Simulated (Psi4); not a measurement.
# SVWN5/def2-SVPD (core potential) run of CH3IMg (SMILES [CH3][Mg][I])

Aim: the energy change on altering one bond length of CH3IMg at SVWN5/def2-SVPD (core potential), from 2 runs. 

The results are computed with Psi4 1.11.

## 1. The molecule

CH3IMg has 6 atoms, charge 0, and is taken as a singlet. SMILES: `[CH3][Mg][I]`. Geometry: a GFN2-xTB relaxation, a rough one for these elements and not checked as a minimum.

Bond lengths: Mg1–C2 2.075 Å, Mg1–I6 2.629 Å, C2–H3 1.088 Å, C2–H4 1.088 Å, C2–H5 1.088 Å. Angles: C2–Mg1–I6 178.9°, Mg1–C2–H3 111.6°, Mg1–C2–H4 111.2°, Mg1–C2–H5 111.5°, H3–C2–H4 107.5°, H3–C2–H5 107.4°, H4–C2–H5 107.5°.

## 2. Energy and gradient at SVWN5/def2-SVPD (core potential)

File ch3img.xyz:

```xyz
6
CH3IMg
Mg    -0.016250     0.014260    -1.143670
C      0.001480    -0.001140     0.930970
H     -0.439180     0.905320     1.341500
H      1.016400    -0.073900     1.315890
H     -0.559330    -0.844360     1.327790
I     -0.003120    -0.000170    -3.772480
```

File ch3img.py:

```python
import psi4

psi4.set_memory('1600 MB')
psi4.set_num_threads(1)
psi4.set_output_file('output.dat', False)

with open('ch3img.xyz') as f:
    atoms = ''.join(f.readlines()[2:])
mol = psi4.geometry('0 1\n' + atoms + 'symmetry c1\nno_reorient\nno_com')

options = {'basis': 'def2-SVPD', 'reference': 'rks', 'puream': True, 'e_convergence': 1e-09, 'd_convergence': 1e-08, 'scf_type': 'pk', 'dft_radial_points': 99, 'dft_spherical_points': 590}
psi4.set_options(options)

e_tot, wfn = psi4.gradient('scf', dft_functional={"name": "SVWN5", "x_functionals": {"LDA_X": {}}, "c_functionals": {"LDA_C_VWN": {}}}, return_wfn=True)
psi4.oeprop(wfn, 'WIBERG_LOWDIN_INDICES', 'MULLIKEN_CHARGES', 'QUADRUPOLE', title='SCF')
print('gradient / Eh bohr^-1')
print(e_tot.np.round(6))
print(f'energy = {wfn.energy():.10f} Eh')
```

Launch:

```sh
python ch3img.py
```

output.dat, cut to the lines that bear on the results:

```text
[...]
    !!!  WARNING: ECP capability is in beta. Please check occupations closely.  !!!
[...]
  Running in c1 symmetry.
[...]
  Nuclear repulsion =  120.050717587777001
[...]
  Multiplicity = 1
[...]
  Nalpha       = 23
  Nbeta        = 23
[...]
    Number of basis functions: 100
[...]
   @RKS iter   1:  -534.92646599295722   -1.46719e+00   1.27528e-02 ADIIS/DIIS
[...]
   @RKS iter  13:  -535.91433567147976    0.00000e+00   9.98893e-10 DIIS
[...]
    Orbital Energies [Eh]
    ---------------------
    Doubly Occupied:
       1A    -46.019869     2A     -9.767305     3A     -6.564175
       4A     -4.632720     5A     -4.626743     6A     -4.626743
       7A     -2.948317     8A     -1.781484     9A     -1.779238
      10A     -1.779238    11A     -1.774188    12A     -1.774187
      13A     -1.768454    14A     -1.768454    15A     -1.761680
      16A     -0.618209    17A     -0.597909    18A     -0.349278
      19A     -0.349121    20A     -0.289045    21A     -0.243098
      22A     -0.234125    23A     -0.234124
[...]
  @RKS Final Energy:  -535.91433567147976
   => Energetics <=
    Nuclear Repulsion Energy =            120.0507175877770010
    One-Electron Energy =               -1089.6923683003951737
    Two-Electron Energy =                 477.1794974168817589
    DFT Exchange-Correlation Energy =     -43.4521823757433054
    Empirical Dispersion Energy =           0.0000000000000000
    VV10 Nonlocal Energy =                  0.0000000000000000
    Total Energy =                       -535.9143356714797619
[...]
  -Total Gradient:
     Atom            X                  Y                   Z
    ------   -----------------  -----------------  -----------------
       1       -0.000247060444     0.000289296271     0.007188372294
       2        0.000365128136    -0.000641273522     0.016324992144
       3        0.005915579844    -0.012251915241    -0.004674735018
       4       -0.013961791356     0.000989273527    -0.004485987049
       5        0.007790979996     0.011757391509    -0.004620012376
       6        0.000131791742    -0.000137623808    -0.009717023782
[...]
 Multipole Moments:
 ------------------------------------------------------------------------------------
     Multipole            Electronic (a.u.)      Nuclear  (a.u.)        Total (a.u.)
 ------------------------------------------------------------------------------------
 L = 1.  Multiply by 2.5417464519 to convert [e a0] to [Debye]
 Dipole X            :          0.4487875           -0.4653073           -0.0165197
 Dipole Y            :         -0.2606573            0.2779598            0.0173025
 Dipole Z            :        186.9959569         -186.0719585            0.9239983
 Magnitude           :                                                    0.9243079
 L = 2.  Multiply by 1.3450342976 to convert [e a0^2] to [Debye ang]
 Quadrupole XX       :        -38.5455901            5.5073795          -33.0382106
 Quadrupole XY       :          0.0106866           -0.0114706           -0.0007840
[...]
  Mulliken Charges: (a.u.)
   Center  Symbol    Alpha    Beta     Spin     Total
       1    MG     5.83590  5.83590  0.00000  0.32821
       2     C     2.95345  2.95345  0.00000  0.09309
       3     H     0.52348  0.52348  0.00000 -0.04697
       4     H     0.52285  0.52285  0.00000 -0.04570
       5     H     0.52412  0.52412  0.00000 -0.04823
       6     I    12.64020 12.64020  0.00000 -0.28039
   Total alpha = 23.00000, Total beta = 23.00000, Total charge = -0.00000
  Wiberg Bond Indices using Orthogonal Lowdin Orbitals:
[...]
```

Standard output:

```text
gradient / Eh bohr^-1
[[-0.000247  0.000289  0.007188]
 [ 0.000365 -0.000641  0.016325]
 [ 0.005916 -0.012252 -0.004675]
 [-0.013962  0.000989 -0.004486]
 [ 0.007791  0.011757 -0.00462 ]
 [ 0.000132 -0.000138 -0.009717]]
energy = -535.9143356715 Eh
```

Run time: 11 s. Hardware: 1 thread of Intel Xeon 6975P-C (Granite Rapids), shared host; peak memory 0.61 GiB.

## 3. The distorted shape at the same level

File calc.in:

```
memory 1.6 GB

molecule {
  0 1
  Mg
  C 1 2.074773
  H 2 1.088295 1 111.565
  H 2 1.6318 3 107.45667 1 122.18292
  H 2 1.087655 3 107.41728 4 115.36252
  I 1 2.628882 5 157.5373 2 177.23405
  units angstrom
  symmetry c1
}

set {
  basis def2-SVPD
  puream true
  e_convergence 1e-09
  d_convergence 1e-08
  scf_type pk
  dft_radial_points 99
  dft_spherical_points 590
}

gradient('scf', dft_functional={"name": "SVWN5", "x_functionals": {"LDA_X": {}}, "c_functionals": {"LDA_C_VWN": {}}})
print_variables()
```

Launch:

```sh
psi4 -i calc.in -o calc.out -n 1
```

calc.out, cut to the lines that bear on the results:

```text
[...]
    !!!  WARNING: ECP capability is in beta. Please check occupations closely.  !!!
[...]
  Running in c1 symmetry.
[...]
  Nuclear repulsion =  118.499007162171097
[...]
  Multiplicity = 1
[...]
  Nalpha       = 23
  Nbeta        = 23
[...]
    Number of basis functions: 100
[...]
   @RKS iter   1:  -534.78620036422274   -1.45042e+00   1.29923e-02 DIIS/ADIIS
[...]
   @RKS iter  13:  -535.84740539207701   -1.04592e-11   5.96152e-09 DIIS
[...]
  @RKS Final Energy:  -535.84740539207701
   => Energetics <=
    Nuclear Repulsion Energy =            118.4990071621710968
    One-Electron Energy =               -1086.5128882182723373
    Two-Electron Energy =                 475.4908955037352598
    DFT Exchange-Correlation Energy =     -43.3244198397110836
    Empirical Dispersion Energy =           0.0000000000000000
    VV10 Nonlocal Energy =                  0.0000000000000000
    Total Energy =                       -535.8474053920770075
[...]
 Multipole Moments:
 ------------------------------------------------------------------------------------
     Multipole            Electronic (a.u.)      Nuclear  (a.u.)        Total (a.u.)
 ------------------------------------------------------------------------------------
 L = 1.  Multiply by 2.5417464519 to convert [e a0] to [Debye]
 Dipole X            :          0.4037892           -0.2726365            0.1311527
 Dipole Y            :          0.4385214           -0.5398964           -0.1013750
 Dipole Z            :        -70.6121633           71.4351519            0.8229887
 Magnitude           :                                                    0.8395167
[...]
  -Total Gradient:
     Atom            X                  Y                   Z
    ------   -----------------  -----------------  -----------------
       1        0.003676236672    -0.002494469569     0.006476163699
       2        0.066976826467    -0.038030967884    -0.007822431686
       3        0.006951774682     0.011960849515    -0.009296666936
       4       -0.070072471897     0.040417654546     0.030187034637
       5       -0.007252346693    -0.012250756149    -0.009414764337
       6       -0.000269227156     0.000385680851    -0.010117574633
[...]
```

Wall time 11 s (1 thread of Intel Xeon 6975P-C (Granite Rapids), shared host); peak memory 0.61 GiB.

## 4. Outcome

At SVWN5/def2-SVPD (core potential):

```
                                                         quantity          value
                                        first shape: total energy  -535.91434 Eh
                                       first shape: dipole moment         2.35 D
                                         first shape: HOMO energy       -6.37 eV
                                         first shape: LUMO energy       -2.11 eV
                                       first shape: HOMO–LUMO gap        4.26 eV
                            first shape: largest force on an atom     0.840 eV/Å
                                    distorted shape: total energy  -535.84741 Eh
                                   distorted shape: dipole moment         2.13 D
                                     distorted shape: HOMO energy       -6.41 eV
                                     distorted shape: LUMO energy       -2.38 eV
                                   distorted shape: HOMO–LUMO gap        4.03 eV
                        distorted shape: largest force on an atom     4.440 eV/Å
energy change with the C2–H4 bond stretched from 1.088 to 1.632 Å       1.821 eV
```

What this shows: One bond (distorted shape) is far stretched, which a spin-restricted single reference describes badly; a broken-symmetry solution may lie lower. With the C2–H4 bond stretched from 1.088 to 1.632 Å the energy rises by 1.82 eV (42 kcal/mol). The first shape isn't relaxed at this level, so the change isn't measured from a minimum. A restricted reference can't describe the breaking bond well at this length. The largest force (first shape) is 0.84 eV/Å: the shape isn't a stationary point for this species at this level.
